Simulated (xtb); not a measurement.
**A workflow on doublet CH6BGaS+**

Aim: a structure relaxation (doublet CH6BGaS+, GFN2-xTB), then vibrational wavenumbers (doublet CH6BGaS+, GFN2-xTB) of CH6BGaS. 

Program for the calculation: xtb 6.7.1.

5 further runs of the same task are left out: 1 that didn't finish, 4 set aside as unsound or not needed.

## (1) The structure to begin with

CH6BGaS+: 10 atoms, total charge +1, spin state doublet. As SMILES of the parent species, `CS[BH][GaH2]`. Geometry: a GFN2-xTB relaxation, a rough one for these elements and not checked as a minimum. This is one conformer, not always the lowest. That shape belongs to the parent species and isn't relaxed for this state. The run starts from this shape.

Bond lengths: C1–S2 1.835 Å, S2–B3 1.744 Å, B3–Ga4 2.097 Å, C1–H5 1.085 Å, C1–H6 1.091 Å, C1–H7 1.090 Å, B3–H8 1.174 Å, Ga4–H9 1.600 Å, Ga4–H10 1.610 Å. Some angles: C1–S2–B3 104.1°, S2–B3–Ga4 120.7°, S2–C1–H5 107.7°, S2–C1–H6 109.2°, S2–C1–H7 109.4°, S2–B3–H8 114.1°, Ga4–B3–H8 125.2°, B3–Ga4–H9 127.5°, B3–Ga4–H10 126.3°, H5–C1–H6 110.0°.

## (2) A structure relaxation at GFN2-xTB (ALPB woctanol, reference state bar1M) (run 1)

Contents of input.inp:

```
$chrg 1
$spin 1
$end
```

Contents of start.xyz:

```xyz
10
start
C     -0.82569     0.29859    -1.35720
S     -0.55863    -1.46122    -0.91166
B      0.35466    -1.38908     0.57235
Ga     0.87118     0.45639     1.42335
H     -1.36185     0.32215    -2.30064
H     -1.41986     0.77947    -0.57883
H      0.13842     0.79583    -1.45884
H      0.62948    -2.44036     1.01789
H      0.70084     0.90666     2.94937
H      1.47145     1.73158     0.64422
```

Run with:

```bash
$ xtb start.xyz --alpb woctanol bar1M -o tight --json --wbo --gfn 2 --input input.inp -P 1 > out.txt 2> xtb.err
```

The program printed:

```text
* xtb version 6.7.1
[...]
      * Solvation model:               ALPB
        Solvent                        woctanol
[...]
        Solvent mass                       1.3023E+02 g/mol
[...]
          :  # basis functions                  34          :
[...]
          :  # electrons                        21          :
[...]
          :  Hamiltonian                  GFN2-xTB          :
[...]
          :  net charge                          1          :
          :  unpaired electrons                  1          :
[...]
   *** convergence criteria satisfied after 14 iterations ***
[...]
   *** GEOMETRY OPTIMIZATION CONVERGED AFTER 57 ITERATIONS ***
[...]
   *** convergence criteria satisfied after 3 iterations ***
[...]
         ::                     SUMMARY                     ::
         :::::::::::::::::::::::::::::::::::::::::::::::::::::
         :: total energy             -10.431860202412 Eh    ::
         :: total w/o Gsasa/hb       -10.425118058388 Eh    ::
         :: gradient norm              0.000151483299 Eh/a0 ::
         :: HOMO-LUMO gap              2.446282456367 eV    ::
         ::.................................................::
         :: SCC energy               -10.527837957454 Eh    ::
         :: -> isotropic ES            0.120011539829 Eh    ::
         :: -> anisotropic ES         -0.009303903453 Eh    ::
         :: -> anisotropic XC          0.004563612078 Eh    ::
         :: -> dispersion             -0.005128884137 Eh    ::
         :: -> Gsolv                  -0.068927955629 Eh    ::
         ::    -> Gelec               -0.062185811604 Eh    ::
         ::    -> Gsasa               -0.010341121351 Eh    ::
         ::    -> Ghb                 -0.001944374491 Eh    ::
         ::    -> Gshift               0.005543351818 Eh    ::
[...]
        11        1.0000           -0.4347562             -11.8303 (HOMO)
        12                         -0.3448570              -9.3840 (LUMO)
[...]
     #   Z          covCN         q      C6AA      α(0)
     1   6 C        3.739    -0.137    23.220     6.876
     2  16 S        1.886     0.135   135.635    19.602
     3   5 B        2.668     0.216    18.306     7.197
     4  31 Ga       2.614     0.356   209.769    32.480
     5   1 H        0.925     0.153     1.368     1.829
     6   1 H        0.924     0.143     1.442     1.878
     7   1 H        0.924     0.145     1.428     1.869
     8   1 H        0.941     0.017     2.771     2.602
     9   1 H        0.886    -0.002     3.108     2.759
    10   1 H        0.886    -0.026     3.570     2.957
[...]
     #   Z sym  total        # sym  WBO       # sym  WBO       # sym  WBO
 ---------------------------------------------------------------------------
     1   6 C    3.918 --     5 H    0.963     6 H    0.934     7 H    0.933
                             2 S    0.922
     2  16 S    2.773 --     3 B    1.692     1 C    0.922
     3   5 B    3.347 --     2 S    1.692     8 H    0.931     4 Ga   0.501
     4  31 Ga   2.228 --    10 H    0.724     9 H    0.718     3 B    0.501
     5   1 H    0.976 --     1 C    0.963
     6   1 H    0.980 --     1 C    0.934
     7   1 H    0.979 --     1 C    0.933
     8   1 H    0.999 --     3 B    0.931
     9   1 H    0.985 --     4 Ga   0.718    10 H    0.164
    10   1 H    0.989 --     4 Ga   0.724     9 H    0.164
 ---------------------------------------------------------------------------
[...]
molecular dipole:
                 x           y           z       tot (Debye)
 q only:        0.074      -0.304       0.082
   full:        0.070      -0.301       0.488       1.467
molecular quadrupole (traceless):
[...]
          | TOTAL ENERGY              -10.431860202412 Eh   |
          | GRADIENT NORM               0.000151483299 Eh/α |
          | HOMO-LUMO GAP               2.446282456367 eV   |
           -------------------------------------------------
[...]
```

Standard error:

```text
normal termination of xtb
```

It also wrote xtbopt.xyz:

```text
10
 energy: -10.431860202412 gnorm: 0.000151483299 xtb: 6.7.1
C           -0.05657032524983        0.28328401729864       -1.66377690986346
S            0.35041128164414       -1.39338924058909       -1.00945272436167
B            0.33193194587932       -1.36967740323991        0.68019106052999
Ga          -0.15059426279211        0.55604072354543        1.74249726156431
H           -0.03516183054669        0.19572603465136       -2.74818268897555
H           -1.06021371185118        0.57031957467420       -1.34017824244536
H            0.70535383319168        0.99681720218744       -1.34037392299236
H            0.54260154694404       -2.24979687593353        1.41314507285063
H           -0.22159491250930        0.49685782940325        3.34576699302885
H           -0.40616356471003        1.91382813800242        0.92037410066459
```

Run time: 0.27 s. Hardware: 1 thread of Intel Xeon Platinum 8488C (Sapphire Rapids), shared host.

Steps, from the record of the run:

```
step  energy from the first frame kept (eV)
   0                                 0.0000
   3                                -0.2352
   6                                -0.2398
   9                                -0.2431
  12                                -0.2461
  15                                -0.2487
  18                                -0.2526
  21                                -0.2566
  24                                -0.2608
  27                                -0.2650
  30                                -0.2691
  33                                -0.2738
  36                                -0.2792
  39                                -0.2866
  42                                -0.2888
  45                                -0.2894
  48                                -0.2899
  51                                -0.2901
  54                                -0.2902
  56                                -0.2903
```

After the run. Bond lengths: C1–S2 1.845 Å, S2–B3 1.690 Å, B3–Ga4 2.252 Å, C1–H5 1.088 Å, C1–H6 1.093 Å, C1–H7 1.093 Å, B3–H8 1.165 Å, Ga4–H9 1.606 Å, Ga4–H10 1.608 Å. Some angles: C1–S2–B3 109.8°, S2–B3–Ga4 119.1°, S2–C1–H5 106.0°, S2–C1–H6 109.6°, S2–C1–H7 109.5°, S2–B3–H8 128.1°, Ga4–B3–H8 112.8°, B3–Ga4–H9 116.7°, B3–Ga4–H10 121.0°, H5–C1–H6 109.5°.

## (3) Cation: vibrational wavenumbers at GFN2-xTB (ALPB woctanol, reference state bar1M) (run 2)

Contents of xcontrol:

```
$thermo
   sthr=100
$end
```

Contents of input.xyz:

```xyz
10

C     -0.056570     0.283284    -1.663777
S      0.350411    -1.393389    -1.009453
B      0.331932    -1.369677     0.680191
Ga    -0.150594     0.556041     1.742497
H     -0.035162     0.195726    -2.748183
H     -1.060214     0.570320    -1.340178
H      0.705354     0.996817    -1.340374
H      0.542602    -2.249797     1.413145
H     -0.221595     0.496858     3.345767
H     -0.406164     1.913828     0.920374
```

Run with:

```bash
$ xtb input.xyz --chrg 1 -u 1 --gfn2 --input xcontrol --json --wbo --alpb woctanol bar1M --hess | tee run.log
```

The program printed:

```text
* xtb version 6.7.1
[...]
      * Solvation model:               ALPB
        Solvent                        woctanol
[...]
        Solvent mass                       1.3023E+02 g/mol
[...]
          :  # basis functions                  34          :
[...]
          :  # electrons                        21          :
[...]
          :  Hamiltonian                  GFN2-xTB          :
[...]
          :  net charge                          1          :
          :  unpaired electrons                  1          :
[...]
   *** convergence criteria satisfied after 14 iterations ***
[...]
         ::                     SUMMARY                     ::
         :::::::::::::::::::::::::::::::::::::::::::::::::::::
         :: total energy             -10.431860202325 Eh    ::
         :: total w/o Gsasa/hb       -10.425118069365 Eh    ::
         :: gradient norm              0.000151524911 Eh/a0 ::
         :: HOMO-LUMO gap              2.446283832708 eV    ::
         ::.................................................::
         :: SCC energy               -10.527837802093 Eh    ::
         :: -> isotropic ES            0.120011598556 Eh    ::
         :: -> anisotropic ES         -0.009303806270 Eh    ::
         :: -> anisotropic XC          0.004563614354 Eh    ::
         :: -> dispersion             -0.005128883284 Eh    ::
         :: -> Gsolv                  -0.068927936481 Eh    ::
         ::    -> Gelec               -0.062185803521 Eh    ::
         ::    -> Gsasa               -0.010341121208 Eh    ::
         ::    -> Ghb                 -0.001944363570 Eh    ::
         ::    -> Gshift               0.005543351818 Eh    ::
[...]
        11        1.0000           -0.4347560             -11.8303 (HOMO)
        12                         -0.3448567              -9.3840 (LUMO)
[...]
     #   Z          covCN         q      C6AA      α(0)
     1   6 C        3.739    -0.137    23.220     6.876
     2  16 S        1.886     0.135   135.635    19.602
     3   5 B        2.668     0.216    18.306     7.197
     4  31 Ga       2.614     0.356   209.769    32.480
     5   1 H        0.925     0.153     1.368     1.829
     6   1 H        0.924     0.143     1.442     1.878
     7   1 H        0.924     0.145     1.428     1.869
     8   1 H        0.941     0.017     2.771     2.602
     9   1 H        0.886    -0.002     3.108     2.759
    10   1 H        0.886    -0.026     3.570     2.957
[...]
     #   Z sym  total        # sym  WBO       # sym  WBO       # sym  WBO
 ---------------------------------------------------------------------------
     1   6 C    3.918 --     5 H    0.963     6 H    0.934     7 H    0.933
                             2 S    0.922
     2  16 S    2.773 --     3 B    1.692     1 C    0.922
     3   5 B    3.347 --     2 S    1.692     8 H    0.931     4 Ga   0.501
     4  31 Ga   2.228 --    10 H    0.724     9 H    0.718     3 B    0.501
     5   1 H    0.976 --     1 C    0.963
     6   1 H    0.980 --     1 C    0.934
     7   1 H    0.979 --     1 C    0.933
     8   1 H    0.999 --     3 B    0.931
     9   1 H    0.985 --     4 Ga   0.718    10 H    0.164
    10   1 H    0.989 --     4 Ga   0.724     9 H    0.164
 ---------------------------------------------------------------------------
[...]
molecular dipole:
                 x           y           z       tot (Debye)
 q only:        0.074      -0.304       0.082
   full:        0.070      -0.301       0.488       1.467
molecular quadrupole (traceless):
[...]
 projected vibrational frequencies (cm⁻¹)
eigval :       -0.00    -0.00    -0.00    -0.00     0.00     0.00
eigval :       82.49   115.78   124.57   149.89   187.41   296.36
eigval :      361.03   372.15   577.62   612.90   655.21   773.92
eigval :      901.20   933.37   978.72  1288.65  1342.28  1374.61
eigval :     1400.21  1454.29  2674.93  2946.80  2971.07  3041.10
 reduced masses (amu)
   1: 49.84   2: 11.47   3: 48.91   4: 59.91   5: 27.56   6: 33.15   7: 12.09   8:  4.37
   9: 35.06  10:  2.64  11: 24.16  12:  3.98  13:  4.61  14: 11.47  15:  3.13  16:  2.18
[...]
         ::                  THERMODYNAMIC                  ::
         :::::::::::::::::::::::::::::::::::::::::::::::::::::
         :: total free energy         -10.406123777342 Eh   ::
         ::.................................................::
         :: total energy              -10.431860202934 Eh   ::
         :: zero point energy           0.058358769849 Eh   ::
         :: G(RRHO) w/o ZPVE           -0.032622344257 Eh   ::
         :: G(RRHO) contrib.            0.025736425592 Eh   ::
         :::::::::::::::::::::::::::::::::::::::::::::::::::::
[...]
          | TOTAL ENERGY              -10.431860202934 Eh   |
          | TOTAL ENTHALPY            -10.364498430603 Eh   |
          | TOTAL FREE ENERGY         -10.406123777342 Eh   |
          | GRADIENT NORM               0.000151567674 Eh/α |
[...]
```

Standard error:

```text
normal termination of xtb
```

It also wrote vibspectrum:

```text
$vibrational spectrum
#  mode     symmetry     wave number   IR intensity    selection rules
#                         cm**(-1)      (km*mol⁻¹)        IR
     1                      -0.00         0.00000          -
     2                      -0.00         0.00000          -
     3                      -0.00         0.00000          -
     4                      -0.00         0.00000          -
     5                       0.00         0.00000          -
     6                       0.00         0.00000          -
     7        a             82.49         9.94995         YES
     8        a            115.78         1.22043         YES
     9        a            124.57         1.99118         YES
    10        a            149.89         0.33509         YES
    11        a            187.41        11.08220         YES
    12        a            296.36        12.26334         YES
    13        a            361.03        84.17215         YES
    14        a            372.15         6.95797         YES
    15        a            577.62         1.47095         YES
    16        a            612.90       299.95466         YES
    17        a            655.21         8.72560         YES
    18        a            773.92        27.54254         YES
    19        a            901.20         0.07343         YES
    20        a            933.37         0.76377         YES
    21        a            978.72        36.36693         YES
    22        a           1288.65         5.84136         YES
    23        a           1342.28        72.57260         YES
    24        a           1374.61        26.99367         YES
    25        a           1400.21        38.58699         YES
    26        a           1454.29       217.89100         YES
    27        a           2674.93        16.08701         YES
    28        a           2946.80        39.21506         YES
    29        a           2971.07         4.23052         YES
    30        a           3041.10        44.66558         YES
$end
```

Wall time 0.27 s (1 thread of Intel Xeon Platinum 8488C (Sapphire Rapids), shared host).

## (4) Summary of results

```
                                       quantity          value
       run 1, GFN2-xTB: total energy at the end   -10.43186 Eh
   run 1, GFN2-xTB: HOMO energy (partly filled)      -11.83 eV
                   run 1, GFN2-xTB: LUMO energy       -9.38 eV
             run 1, GFN2-xTB: dispersion energy  -13.47 kJ/mol
    run 1, GFN2-xTB: solvent term in the energy  -181.0 kJ/mol
run 1, GFN2-xTB: mean polarisability (D4 model)     80.0 bohr³
                           cation: total energy   -10.43186 Eh
            cation: HOMO energy (partly filled)      -11.83 eV
                            cation: LUMO energy       -9.38 eV
                      cation: dispersion energy  -13.47 kJ/mol
             cation: solvent term in the energy  -181.0 kJ/mol
         cation: mean polarisability (D4 model)     80.0 bohr³
             cation: lowest harmonic wavenumber        82 cm⁻¹
            cation: highest harmonic wavenumber      3041 cm⁻¹
                      cation: zero-point energy   153.2 kJ/mol
```

The optimisation (run 1, GFN2-xTB) took 57 steps and changed the energy by -0.290 eV. All 24 modes (cation) are real, so the shape is a minimum at this level.
